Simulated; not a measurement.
# CsO2: properties of a relaxed candidate, part 2 of 3

Aim: for this structure of CsO2, compute bands, density of states and charges, tighten the relaxation and compute its phonons.

DFT PBE, scalar-relativistic, plane waves, PAW. Earlier steps stand in the parts before.

## Step 3: Relaxing to 0.001 eV/Å, on the response runs' mesh and smearing

File input.yaml:

```yaml
crystal:
  lattice:
    - [-2.2326140555, 2.2326140555, 3.691274215]
    - [2.2326140555, -2.2326140555, 3.691274215]
    - [2.2326140555, 2.2326140555, -3.691274215]
  atoms:
    - { symbol: Cs, position: [0.0, 0.0, 0.0] }
    - { symbol: O, position: [0.5908415887, 0.5908415887, 0.0], spin: 0.35 }
    - { symbol: O, position: [0.4091584113, 0.4091584113, 0.0], spin: 0.35 }
basis:
  ecutwfc: 420
kpoints:
  mp_grid: { grid: [14, 14, 14] }
hamiltonian:
  xc: pbe
scf:
  occupations: { method: gaussian, width: 0.2 }
output:
  forces: true
  stress: true
  eigenvalues: true
  populations: true
magnetization:
  spin_polarized: true
relax:
  adjacent_minimum: "off"
  f_tol: 0.001
  max_steps: 60
  cell: { stress_tol: 0.01 }
```

Launch:

```console
dft run input.yaml --threads 1 --pin off --max-ram 2560MiB --backend cpu --events-out ev --progress --plain --runs-dir out
```

Output:

```text
Warning: RAYON_NUM_THREADS=1 ignored (pool sized by the plan → 1); use --threads N
Engine: dft, x86_64-unknown-linux-gnu
Pseudopotentials: kind: paw
Pseudopotential: Cs, paw, valence charge 9, recommended cutoff 420 eV (normal), Cs.paw
Pseudopotential: O, paw, valence charge 6, recommended cutoff 420 eV (normal), O.paw
Functional definition: PBE
  parameter kappa = 0.804
  parameter beta = 0.06672455060314922
  exchange = pbe_x(kappa = kappa, mu = beta*pi^2/3)
  correlation = pbe_c(beta = beta)
Crystal: 3 atoms, lattice volume = 73.598 Å³
Basis set: ecut = 420 eV, 1437 PW (Γ), exchange–correlation on 72×72×72 points (8 copies of the dense FFT grid, shifted against one another)
Bands: 15, of which v1, the nominal top of the filled ones, is band 11 counted from 1 (10 counted from 0)
Symmetry: 16 space group operations
Space group: I4/mmm (ITA 139), of the structure as read, at distance tolerance 4.2e-5 Å
Magnetic group: BNS 139.531 (UNI 1191), of the structure as read, at distance tolerance 4.2e-5 Å
k-points: 244 of 2744
Non-local potential: Cs, projectors of the file, l = 0: 3, l = 1: 2, l = 2: 2, l = 3: 2
Non-local potential: O, projectors of the file, l = 0: 2, l = 1: 2, l = 2: 1
PAW form: soft (Blöchl's): semilocal exchange-correlation on the pseudo side does not see the compensation charge
PAW one-centre angular grid: Cs, 194 points (default); XC on 64 Gauss nodes
PAW one-centre angular grid: O, 110 points (default); XC on 64 Gauss nodes
Initial density: superposition of atomic densities (chi_scale 0.1, normalization cell, long waves kept (reshape's long-wave potential 0.00 eV rms))
Starting moments: Σ|m| = 0.7 μB on 2 of 3 sites
Initial wavefunctions: pseudopotential atomic-orbital guess
Functional: x = pbe(κ = 0.804, μ = 0.2195149727645171), c = pbe(β = 0.06672455060314922)
SCF iter   1: F=—  HF=-6805.673878 eV  |F-HF|=—  |Δ(HF+E_count)|=         —  Δρ=4.83e-2 (↑4.83e-2 ↓4.82e-2)  dr2=7.93e0  dr2_m=8.43e-2  M=0.865 μB ∫|m|=0.879 μB  β_m=1.00  ethr=3.10e-3  ⟨swp⟩=6.1  Hψ=45434  notcnv=0
preconditioner: auto → Kerker (q_TF=auto, 2.214 Å⁻¹)  [metal: Δε(μ)=0.002 eV  Ē_g=10.930 eV  σ=0.200 eV  W_gap=0.01  n_scr=14 (ndim 8)  ℏωp=17.8 eV  f_vac=0.000  D(μ)=2.74/eV (n_scr^D=14)]
spin=Collinear: Kerker preconditioning applied to the charge; magnetization (m = ρ↑ − ρ↓) channel mixes plain (no charge-response kernel on spin).
SCF iter   2: F=—  HF=-6804.210219 eV  |F-HF|=—  |Δ(HF+E_count)|=    1.46e0  Δρ=2.81e-2 (↑2.57e-2 ↓2.81e-2)  dr2=2.55e0  dr2_m=2.46e-2  M=1.000 μB ∫|m|=1.029 μB  β_m=1.00  ethr=3.10e-3  ⟨swp⟩=2.7  Hψ=18673  notcnv=0
SCF iter   3: F=—  HF=-6803.498130 eV  |F-HF|=—  |Δ(HF+E_count)|=   7.12e-1  Δρ=1.38e-2 (↑1.38e-2 ↓1.21e-2)  dr2=4.77e-1  dr2_m=1.91e-3  M=1.000 μB ∫|m|=1.033 μB  β_m=1.00  ethr=3.10e-3  ⟨swp⟩=4.6  Hψ=20842  notcnv=0  defer=2
SCF iter   4: F=—  HF=-6803.329331 eV  |F-HF|=—  |Δ(HF+E_count)|=   1.69e-1  Δρ=6.61e-3 (↑6.61e-3 ↓5.73e-3)  dr2=8.49e-2  dr2_m=2.06e-4  M=1.000 μB ∫|m|=1.031 μB  β_m=1.00  ethr=2.27e-3  ⟨swp⟩=4.3  Hψ=19214  notcnv=0  defer=1
SCF iter   5: F=—  HF=-6803.324422 eV  |F-HF|=—  |Δ(HF+E_count)|=   4.91e-3  Δρ=2.97e-3 (↑2.97e-3 ↓2.91e-3)  dr2=2.42e-2  dr2_m=1.50e-5  M=1.000 μB ∫|m|=1.034 μB  β_m=0.30  ethr=4.04e-4  ⟨swp⟩=2.6  Hψ=14733  notcnv=0
Mixer restart at iter 5: flushing history
spin-set hold released at iteration 5 (site moments contracting): the magnetisation degrees of freedom join the quasi-Newton model from the next iteration; the mixer history was flushed
SCF iter   6: F=—  HF=-6803.329067 eV  |F-HF|=—  |Δ(HF+E_count)|=   4.64e-3  Δρ=2.08e-3 (↑2.07e-3 ↓2.08e-3)  dr2=1.50e-2  dr2_m=1.59e-5  M=1.000 μB ∫|m|=1.034 μB  β_m=0.65  ethr=1.15e-4  ⟨swp⟩=1.0  Hψ=7604  notcnv=0
SCF iter   7: F=—  HF=-6803.336759 eV  |F-HF|=—  |Δ(HF+E_count)|=   7.69e-3  Δρ=5.60e-4 (↑5.58e-4 ↓5.60e-4)  dr2=1.74e-3  dr2_m=6.43e-6  M=1.000 μB ∫|m|=1.036 μB  β_m=0.77  ethr=7.12e-5  ⟨swp⟩=2.8  Hψ=12756  notcnv=0
SCF iter   8: F=—  HF=-6803.337860 eV  |F-HF|=—  |Δ(HF+E_count)|=   1.10e-3  Δρ=2.14e-4 (↑1.93e-4 ↓2.14e-4)  dr2=1.60e-4  dr2_m=3.15e-7  M=1.000 μB ∫|m|=1.036 μB  β_m=0.89  ethr=8.29e-6  ⟨swp⟩=2.1  Hψ=11865  notcnv=0
SCF iter   9: F=—  HF=-6803.338145 eV  |F-HF|=—  |Δ(HF+E_count)|=   2.84e-4  Δρ=5.68e-5 (↑5.54e-5 ↓5.68e-5)  dr2=1.47e-5  dr2_m=6.09e-7  M=1.000 μB ∫|m|=1.036 μB  β_m=0.94  ethr=7.60e-7  ⟨swp⟩=2.1  Hψ=11841  notcnv=0
SCF iter  10: F=—  HF=-6803.338170 eV  |F-HF|=—  |Δ(HF+E_count)|=   2.51e-5  Δρ=1.70e-5 (↑1.68e-5 ↓1.70e-5)  dr2=2.05e-6  dr2_m=3.70e-9  M=1.000 μB ∫|m|=1.036 μB  β_m=0.97  ethr=7.01e-8  ⟨swp⟩=2.0  Hψ=11417  notcnv=0
SCF iter  11: F=—  HF=-6803.338174 eV  |F-HF|=—  |Δ(HF+E_count)|=   4.21e-6  Δρ=4.20e-6 (↑4.20e-6 ↓3.82e-6)  dr2=3.44e-8  dr2_m=6.69e-9  M=1.000 μB ∫|m|=1.036 μB  β_m=0.99  ethr=4.76e-10  ⟨swp⟩=6.8  Hψ=48979  notcnv=0
iter 12 did not close the SCF: its close was put off until two iterations running show no level that it waits for move by more than its bar (scf_convergence_deferred on its scf_iter line)
SCF iter  12: F=-6803.338174 eV  HF=-6803.338174 eV  |F-HF|=1.42e-9  |Δ(HF+E_count)|=   4.68e-8  Δρ=6.47e-7 (↑6.47e-7 ↓6.03e-7)  dr2=1.62e-9  dr2_m=4.37e-11  M=1.000 μB ∫|m|=1.036 μB  β_m=0.99  ethr=1.64e-10  ⟨swp⟩=4.2  Hψ=28060  notcnv=0
iter 13 did not close the SCF: its close was put off until two iterations running show no level that it waits for move by more than its bar (scf_convergence_deferred on its scf_iter line)
SCF iter  13: F=-6803.338174 eV  HF=-6803.338174 eV  |F-HF|=2.26e-10  |Δ(HF+E_count)|=   1.48e-9  Δρ=2.22e-7 (↑2.22e-7 ↓1.76e-7)  dr2=1.99e-10  dr2_m=5.99e-12  M=1.000 μB ∫|m|=1.036 μB  β_m=1.00  ethr=7.74e-12  ⟨swp⟩=1.8  Hψ=20849  notcnv=0
SCF iter  14: F=-6803.338174 eV  HF=-6803.338174 eV  |F-HF|=1.09e-11  |Δ(HF+E_count)|=  2.77e-10  Δρ=6.48e-8 (↑5.84e-8 ↓6.48e-8)  dr2=1.10e-11  dr2_m=3.90e-14  M=1.000 μB ∫|m|=1.036 μB  ethr=1.00e-12  ⟨swp⟩=1.0  Hψ=20674  notcnv=0
SCF 1 converged in 14 iterations: F = -6803.338174 eV  dr2 = 1.10e-11
relax step   1: F+E_penalty+E_count = -6803.33817407 eV  Δ(F+E_penalty+E_count) = +0.000e0 eV  max|allowed force component| = 1.924e-2 eV/Å  Δτ_max = 0.0000 Å  P = +0.094 GPa  Ω = 73.598 Å³  (14 SCF iters, dr2 threshold 1.00e-7 eV, accepted)
Crystal: 3 atoms, lattice volume = 73.872 Å³
Initial density: handed on by an earlier stage of this run
Starting moments: Σ|m| = 0.7 μB on 2 of 3 sites; this step starts from the density that it was given
Initial wavefunctions: those handed on with the density
iter 1 solved again at ethr=1.05e-6 eV; its pass at ethr=3.10e-3 eV (dr2=2.21e-4 eV) is discarded
SCF iter   1: F=—  HF=-6803.337919 eV  |F-HF|=—  |Δ(HF+E_count)|=         —  Δρ=6.43e-4 (↑6.43e-4 ↓3.21e-4)  dr2=2.41e-4  dr2_m=3.31e-5  M=1.000 μB ∫|m|=1.036 μB  β_m=0.30  ethr=1.05e-6  ⟨swp⟩=2.0  Hψ=47352  notcnv=0
preconditioner: auto → Kerker (q_TF=auto, 2.212 Å⁻¹)  [metal: Δε(μ)=0.005 eV  Ē_g=11.729 eV  σ=0.200 eV  W_gap=0.02  n_scr=14 (ndim 8)  ℏωp=17.8 eV  f_vac=0.105  D(μ)=3.45/eV (n_scr^D=34)]
spin=Collinear: Kerker preconditioning applied to the charge; magnetization (m = ρ↑ − ρ↓) channel mixes plain (no charge-response kernel on spin).
SCF iter   2: F=—  HF=-6803.337894 eV  |F-HF|=—  |Δ(HF+E_count)|=   2.47e-5  Δρ=4.34e-4 (↑4.34e-4 ↓1.90e-4)  dr2=9.68e-5  dr2_m=1.77e-5  M=1.000 μB ∫|m|=1.036 μB  β_m=0.55  ethr=1.05e-6  ⟨swp⟩=1.0  Hψ=7362  notcnv=0
SCF iter   3: F=—  HF=-6803.337886 eV  |F-HF|=—  |Δ(HF+E_count)|=   8.33e-6  Δρ=7.05e-5 (↑7.05e-5 ↓4.01e-5)  dr2=7.88e-6  dr2_m=6.96e-7  M=1.000 μB ∫|m|=1.036 μB  β_m=0.67  ethr=4.61e-7  ⟨swp⟩=2.3  Hψ=11402  notcnv=0
SCF iter   4: F=—  HF=-6803.337885 eV  |F-HF|=—  |Δ(HF+E_count)|=   4.66e-7  Δρ=2.20e-5 (↑2.20e-5 ↓1.99e-5)  dr2=1.41e-6  dr2_m=4.46e-9  M=1.000 μB ∫|m|=1.036 μB  β_m=0.83  ethr=3.75e-8  ⟨swp⟩=2.4  Hψ=11284  notcnv=0
SCF iter   5: F=-6803.337886 eV  HF=-6803.337886 eV  |F-HF|=6.64e-8  |Δ(HF+E_count)|=   2.25e-7  Δρ=5.59e-6 (↑5.59e-6 ↓5.21e-6)  dr2=7.83e-8  dr2_m=4.00e-9  M=1.000 μB ∫|m|=1.036 μB  ethr=1.10e-9  ⟨swp⟩=2.9  Hψ=27585  notcnv=0
SCF 2 converged in 5 iterations: F = -6803.337886 eV  dr2 = 7.83e-8
relax step   2: F+E_penalty+E_count = -6803.33788567 eV  Δ(F+E_penalty+E_count) = +2.884e-4 eV  max|allowed force component| = 2.098e-2 eV/Å  Δτ_max = 0.0026 Å  P = +0.017 GPa  Ω = 73.872 Å³  energy of the carried Pulay correction = -5.865e-4 eV  (5 SCF iters, dr2 threshold 2.30e-7 eV, accepted)
Crystal: 3 atoms, lattice volume = 73.853 Å³
iter 1 solved again at ethr=9.09e-8 eV; its pass at ethr=3.10e-3 eV (dr2=1.91e-5 eV) is discarded
SCF iter   1: F=—  HF=-6803.337971 eV  |F-HF|=—  |Δ(HF+E_count)|=         —  Δρ=2.30e-4 (↑2.30e-4 ↓9.60e-5)  dr2=2.54e-5  dr2_m=4.25e-6  M=1.000 μB ∫|m|=1.036 μB  β_m=0.30  ethr=9.09e-8  ⟨swp⟩=2.6  Hψ=49326  notcnv=0
preconditioner: auto → Kerker (q_TF=auto, 2.212 Å⁻¹)  [metal: Δε(μ)=0.005 eV  Ē_g=11.726 eV  σ=0.200 eV  W_gap=0.01  n_scr=14 (ndim 8)  ℏωp=17.8 eV  f_vac=0.106  D(μ)=3.45/eV (n_scr^D=34)]
spin=Collinear: Kerker preconditioning applied to the charge; magnetization (m = ρ↑ − ρ↓) channel mixes plain (no charge-response kernel on spin).
SCF iter   2: F=—  HF=-6803.337969 eV  |F-HF|=—  |Δ(HF+E_count)|=   1.50e-6  Δρ=1.59e-4 (↑1.59e-4 ↓6.48e-5)  dr2=1.35e-5  dr2_m=2.25e-6  M=1.000 μB ∫|m|=1.036 μB  β_m=0.65  ethr=9.09e-8  ⟨swp⟩=1.2  Hψ=7395  notcnv=0
SCF iter   3: F=—  HF=-6803.337968 eV  |F-HF|=—  |Δ(HF+E_count)|=   1.12e-6  Δρ=1.36e-5 (↑1.26e-5 ↓1.36e-5)  dr2=1.12e-6  dr2_m=8.56e-9  M=1.000 μB ∫|m|=1.036 μB  β_m=0.82  ethr=6.43e-8  ⟨swp⟩=2.1  Hψ=10739  notcnv=0
SCF iter   4: F=—  HF=-6803.337968 eV  |F-HF|=—  |Δ(HF+E_count)|=   4.08e-8  Δρ=8.01e-6 (↑8.01e-6 ↓4.85e-6)  dr2=1.14e-7  dr2_m=3.56e-9  M=1.000 μB ∫|m|=1.036 μB  β_m=0.91  ethr=5.31e-9  ⟨swp⟩=2.2  Hψ=11959  notcnv=0
SCF iter   5: F=-6803.337968 eV  HF=-6803.337968 eV  |F-HF|=9.02e-9  |Δ(HF+E_count)|=   9.71e-8  Δρ=2.39e-6 (↑2.39e-6 ↓2.33e-6)  dr2=1.08e-8  dr2_m=1.45e-10  M=1.000 μB ∫|m|=1.036 μB  ethr=1.71e-10  ⟨swp⟩=4.8  Hψ=31078  notcnv=0
SCF 3 converged in 5 iterations: F = -6803.337968 eV  dr2 = 1.08e-8
relax step   3: F+E_penalty+E_count = -6803.33796810 eV  Δ(F+E_penalty+E_count) = -8.243e-5 eV  max|allowed force component| = 6.207e-3 eV/Å  Δτ_max = 0.0009 Å  P = +0.010 GPa  Ω = 73.853 Å³  energy of the carried Pulay correction = -5.466e-4 eV  (5 SCF iters, dr2 threshold 3.59e-8 eV, accepted)
[... 9 lines left out ...]
relax step   4: F+E_penalty+E_count = -6803.33793056 eV  Δ(F+E_penalty+E_count) = +3.754e-5 eV  max|allowed force component| = 2.053e-4 eV/Å  Δτ_max = 0.0000 Å  P = -0.001 GPa  Ω = 73.871 Å³  energy of the carried Pulay correction = -5.849e-4 eV  (4 SCF iters, dr2 threshold 2.41e-9 eV, accepted)
[... 11 lines left out ...]
relax step   5: F+E_penalty+E_count = -6803.33819327 eV  Δ(F+E_penalty+E_count) = -2.627e-4 eV  max|allowed force component| = 4.672e-4 eV/Å  Δτ_max = 0.0000 Å  P = +0.006 GPa  Ω = 73.871 Å³  stress off target by 8.63e-2 GPa  SCF on the basis re-selected at this cell (its energy is not comparable with the rows above)  (6 SCF iters)
[... 12 lines left out ...]
relax step   6: F+E_penalty+E_count = -6803.33805426 eV  Δ(F+E_penalty+E_count) = +1.390e-4 eV  max|allowed force component| = 8.028e-4 eV/Å  Δτ_max = 0.0015 Å  P = +0.001 GPa  Ω = 73.892 Å³  energy of the carried Pulay correction = -2.176e-4 eV  (6 SCF iters, dr2 threshold 1.86e-8 eV, accepted)
iter 1 solved again at ethr=3.12e-7 eV; its pass at ethr=3.10e-3 eV (dr2=6.55e-5 eV) is discarded
SCF iter   1: F=—  HF=-6803.338253 eV  |F-HF|=—  |Δ(HF+E_count)|=         —  Δρ=1.31e-5 (↑1.31e-5 ↓9.18e-6)  dr2=2.66e-8  dr2_m=3.04e-9  M=1.000 μB ∫|m|=1.036 μB  β_m=0.30  ethr=3.12e-7  ⟨swp⟩=3.1  Hψ=62809  notcnv=0
eigensolver tolerance schedule: the retry pair's looser diagonalisation over-reported the residual by 2463.18 of it (diagonalisation noise at 0.33 of the residual, at the tolerance the schedule requests for it); recorded, not acted on — ethr = c·dr2/N_el stays at c = 1.0e-1
spin=Collinear: Kerker preconditioning applied to the charge; magnetization (m = ρ↑ − ρ↓) channel mixes plain (no charge-response kernel on spin).
SCF iter   2: F=—  HF=-6803.338259 eV  |F-HF|=—  |Δ(HF+E_count)|=   6.69e-6  Δρ=9.20e-6 (↑9.20e-6 ↓6.44e-6)  dr2=1.24e-8  dr2_m=1.50e-9  M=1.000 μB ∫|m|=1.036 μB  β_m=0.59  ethr=1.27e-10  ⟨swp⟩=2.4  Hψ=12288  notcnv=0
SCF iter   3: F=—  HF=-6803.338266 eV  |F-HF|=—  |Δ(HF+E_count)|=   6.31e-6  Δρ=1.36e-6 (↑1.36e-6 ↓1.02e-6)  dr2=7.36e-10  dr2_m=2.84e-11  M=1.000 μB ∫|m|=1.036 μB  β_m=0.63  ethr=5.91e-11  ⟨swp⟩=2.0  Hψ=11538  notcnv=0
SCF iter   4: F=—  HF=-6803.338266 eV  |F-HF|=—  |Δ(HF+E_count)|=   1.15e-7  Δρ=2.24e-7 (↑2.24e-7 ↓1.95e-7)  dr2=1.70e-10  dr2_m=1.01e-12  M=1.000 μB ∫|m|=1.036 μB  β_m=0.82  ethr=3.50e-12  ⟨swp⟩=2.0  Hψ=12390  notcnv=0
SCF iter   5: F=—  HF=-6803.338266 eV  |F-HF|=—  |Δ(HF+E_count)|=   2.65e-9  Δρ=6.11e-8 (↑5.73e-8 ↓6.11e-8)  dr2=1.62e-11  dr2_m=1.29e-13  M=1.000 μB ∫|m|=1.036 μB  β_m=0.91  ethr=1.00e-12  ⟨swp⟩=2.0  Hψ=11209  notcnv=0
SCF iter   6: F=-6803.338266 eV  HF=-6803.338266 eV  |F-HF|=9.09e-13  |Δ(HF+E_count)|=   1.25e-8  Δρ=1.49e-8 (↑1.31e-8 ↓1.49e-8)  dr2=6.94e-13  dr2_m=6.40e-15  M=1.000 μB ∫|m|=1.036 μB  ethr=1.00e-12  ⟨swp⟩=4.0  Hψ=31405  notcnv=0
SCF 7 converged in 6 iterations: F = -6803.338266 eV  dr2 = 6.94e-13
relax step   7: F+E_penalty+E_count = -6803.33826570 eV  Δ(F+E_penalty+E_count) = -2.114e-4 eV  max|allowed force component| = 8.800e-4 eV/Å  Δτ_max = 0.0000 Å  P = +0.005 GPa  Ω = 73.892 Å³  stress off target by 9.23e-3 GPa  SCF on the basis re-selected at this cell (its energy is not comparable with the rows above)  (6 SCF iters)
basis re-selected at this cell: Δ(F+E_penalty+E_count) = -2.114e-4 eV, ΔP = +0.004 GPa vs the last step (what re-selecting the basis moved, of the pressure what is left beyond the Pulay correction that the steps carried, after the strain that the cell walked since its last selection, with what the two solves' SCF thresholds leave and, on support functions, any second-order correction that the steps lacked; it is no measure of the basis error at this ecutwfc). This SCF's stress stands 9.23e-3 GPa from its target on what of the cell is left free (relax.cell.stress_tol is 1.00e-2 GPa) and its largest allowed force component is 8.80e-4 eV/Å (relax.f_tol is 1.00e-3 eV/Å): within both
SCF converged after 6 iterations
Magnetization: 1.0000 μB (11.0000 up, 10.0000 down)
Absolute magnetization: 1.0360 μB (∫|ρ↑−ρ↓|, with the PAW one-centre terms)
Spin contamination: 0.0044 ħ² per cell (⟨S²⟩ above its minimum at these occupations)
Per-site moments (μB) at R_I (Å): [(-0.0022193844896425024, 1.251160912616384), (0.3128231532812283, 0.5536050263944241), (0.3128231532812284, 0.5536050263944241)]
Free energy (F): -6803.338266 eV
Harris-Foulkes:  -6803.338266 eV  (|F-HF|=9.09e-13)
Internal energy: -6803.269481 eV  (E = F + TS)
E sigma→0 (E₀):  -6803.303873 eV
Entropy (-TS):   -0.068785 eV (-22.928 meV/atom)
Fermi energy:    4.355393 eV
--- Per-component energies (eV) ---
  E_band       = -111.530190
  E_kinetic    = 487.796928
  E_local      = -1225.111443  (includes V_loc(G=0)·N_el)
  E_nonlocal   = 127.167955
  E_hartree    = 450.700272
  E_xc         = -320.402334
  E_vxc        = -312.590256  (∫ρ·V_xc dr)
  E_paw        = -5381.204546  (= ΣΔE_a)
  E_vpaw       = -90.198524  (= ΣTr[D̂ρ^β])
  E_aug_tail   = 0.004591  (compensation charges beyond the density's cutoff)
  E_ewald      = -942.220904
  E_smearing   = -0.068785  (= −TS)
  E_closure    = -0.000000  (closes the sum)
  Σ components = -6803.338266   (vs F -6803.338266, Δ=0.00e0)
--- Forces (eV/Å), atoms counted from 1 ---
  atom   1  Cs     0.00000000     0.00000000    -0.00000000
  atom   2  O      0.00000000    -0.00000000     0.00088002
  atom   3  O      0.00000000    -0.00000000    -0.00088002
  max |Σ_I F_I| component: 1.30e-18 eV/Å
--- Stress (GPa, compression-positive) ---
        0.009228       0.000000       0.000000
        0.000000       0.009228      -0.000000
       -0.000000       0.000000      -0.002586
  P = ⅓ Tr σ = 0.0053 GPa (0.053 kbar)
--- Band table (eV; the first three rows and the last of 488) ---
  k-point 0 ↑: bands = ["-19.4226", "-16.7606", "-10.4464", "-3.6269", "-3.6269", "-3.4534", "-2.6535", "-1.2042", "-1.2042", "3.1760", "3.1760", "7.7414", "9.0792", "10.9245", "10.9288"]
  k-point 1 ↑: bands = ["-19.4188", "-16.7628", "-10.4492", "-3.6517", "-3.5998", "-3.4580", "-2.6389", "-1.3055", "-1.1957", "3.1588", "3.2089", "7.8936", "9.2142", "10.8241", "10.8271"]
  k-point 2 ↑: bands = ["-19.4088", "-16.7676", "-10.4570", "-3.7204", "-3.5630", "-3.4690", "-2.5939", "-1.5234", "-1.1708", "3.1122", "3.2943", "8.2938", "9.6084", "10.3983", "10.6812"]
  k-point 243 ↓: bands = ["-18.7727", "-16.7654", "-9.8017", "-3.7782", "-3.7782", "-3.5778", "-2.0207", "-0.3198", "-0.3198", "4.6085", "4.6085", "7.9297", "9.5180", "10.0168", "12.2462"]
--- Relaxed structure (5 steps of the walk, 5 accepted, 2 SCFs on fresh bases) ---
  F+E_penalty+E_count = -6803.33826570 eV   max|allowed force component| = 8.800e-4 eV/Å   (the final SCF, on the basis selected at the relaxed cell)
  cell:  # Å, volume = 73.8917 Å³
    - [-2.2331776301185373, 2.2331776301185373, 3.704153759548113]
    - [2.2331776301185373, -2.2331776301185373, 3.704153759548113]
    - [2.2331776301185373, 2.2331776301185373, -3.704153759548113]
  atoms:
    - { symbol: Cs, position: [3.0289906012189245e-20, 3.028990601218925e-20, -3.818954886967622e-36] }
    - { symbol: O, position: [0.5905789067070839, 0.5905789067070839, 2.1274511968512396e-35] }
    - { symbol: O, position: [0.4094210932929162, 0.4094210932929162, -2.346439816353288e-35] }
--- Löwdin populations: 3 sites ---
  site symbol       q [e]    m [muB]
     0     Cs      8.1292    -0.0040
     1      O      6.3628     0.5078
     2      O      6.3628     0.5078
  spilling = 0.006910 (of n_electrons = 21.000000)
```

Wall time 8.5 min (1 thread of Intel Xeon at 2.50GHz (Skylake/Cascade Lake), shared host); peak memory 0.76 GiB.

Relaxation path:

| step | E - E(step 1) (eV/cell) | largest force component (eV/Å) | pressure (GPa) | volume (Å³) |
| --- | --- | --- | --- | --- |
| 1 | 0.0000 | 0.0192 | 0.09 | 73.60 |
| 2 | 0.0003 | 0.0210 | 0.02 | 73.87 |
| 3 | 0.0002 | 0.0062 | 0.01 | 73.85 |
| 4 | 0.0002 | 0.0002 | 0.00 | 73.87 |
| 5 | 0.0000 | 0.0005 | 0.01 | 73.87 |
| 6 | 0.0001 | 0.0008 | 0.00 | 73.89 |
| 7 | -0.0001 | 0.0009 | 0.01 | 73.89 |

Step 1 is the start. Steps 5, 7 each repeat the geometry before them on a plane-wave basis chosen anew, so the energy can jump there without any move.

Lengths and angles in the start's conventional setting:

|  | before | after | change |
| --- | --- | --- | --- |
| a (Å) | 4.465 | 4.466 | 0.0 % |
| b (Å) | 4.465 | 4.466 | 0.0 % |
| c (Å) | 7.383 | 7.408 | +0.3 % |
| volume (Å³/atom) | 24.53 | 24.63 | +0.4 % |
| shortest distance (Å) | 1.341 | 1.342 | +0.1 % |
| space group (0.01 Å) | I4/mmm | I4/mmm | same |

Forces and stress were held to the start's 16 operations: a distortion of lower symmetry was not tested.

Per atom:

| atom | moment in the atom's sphere (μB) | Löwdin electrons |
| --- | --- | --- |
| Cs1 | 0.00 | 8.13 |
| O2 | 0.31 | 6.36 |
| O3 | 0.31 | 6.36 |

## Step 4: A run with other settings

File input.yaml:

```yaml
crystal:
  lattice:
    - [-2.2331776301, 2.2331776301, 3.7041537595]
    - [2.2331776301, -2.2331776301, 3.7041537595]
    - [2.2331776301, 2.2331776301, -3.7041537595]
  atoms:
    - { symbol: Cs, position: [0.0, 0.0, 0.0] }
    - { symbol: O, position: [0.5905789067, 0.5905789067, 0.0], spin: 0.35 }
    - { symbol: O, position: [0.4094210933, 0.4094210933, 0.0], spin: 0.35 }
basis:
  ecutwfc: 420
kpoints:
  mp_grid: { grid: [1, 1, 1] }
hamiltonian:
  xc: pbe
scf:
  occupations: { method: gaussian, width: 0.2 }
  max_iter: 75
output:
  forces: true
  eigenvalues: true
  stress: true
magnetization:
  spin_polarized: true
```

Launch:

```console
dft run input.yaml --threads 1 --pin off --max-ram 2560MiB --backend cpu --events-out ev --progress --plain --runs-dir out
```

Output (excerpt; [...] marks lines left out):

```text
Warning: RAYON_NUM_THREADS=1 ignored (pool sized by the plan → 1); use --threads N
[...]
Pseudopotentials: kind: paw
Pseudopotential: Cs, paw, valence charge 9, recommended cutoff 420 eV (normal), Cs.paw
Pseudopotential: O, paw, valence charge 6, recommended cutoff 420 eV (normal), O.paw
Functional definition: PBE
[...]
Crystal: 3 atoms, lattice volume = 73.892 Å³
[...]
  atom   2  O     -0.00000000     0.00000000    -0.07442330
  atom   3  O     -0.00000000     0.00000000     0.07442330
[...]
--- Stress (GPa, compression-positive) ---
        7.904603       0.000000       0.000000
        0.000000       7.904603       0.000000
       -0.000000      -0.000000      -4.501281
  P = ⅓ Tr σ = 3.7693 GPa (37.693 kbar)
--- Band table (eV) ---
  k-point 0 ↑: bands = ["-19.5306", "-16.3723", "-10.5978", "-3.3761", "-3.3761", "-3.1144", "-2.8120", "-1.2579", "-1.2579", "3.0590", "3.0590", "7.7923", "9.1975", "10.8178", "11.0328"]
[...]
```

Wall time 2.3 s (1 thread of Intel Xeon at 2.50GHz (Skylake/Cascade Lake), shared host); peak memory 0.31 GiB.

(Part 2 of 3 ends here.)
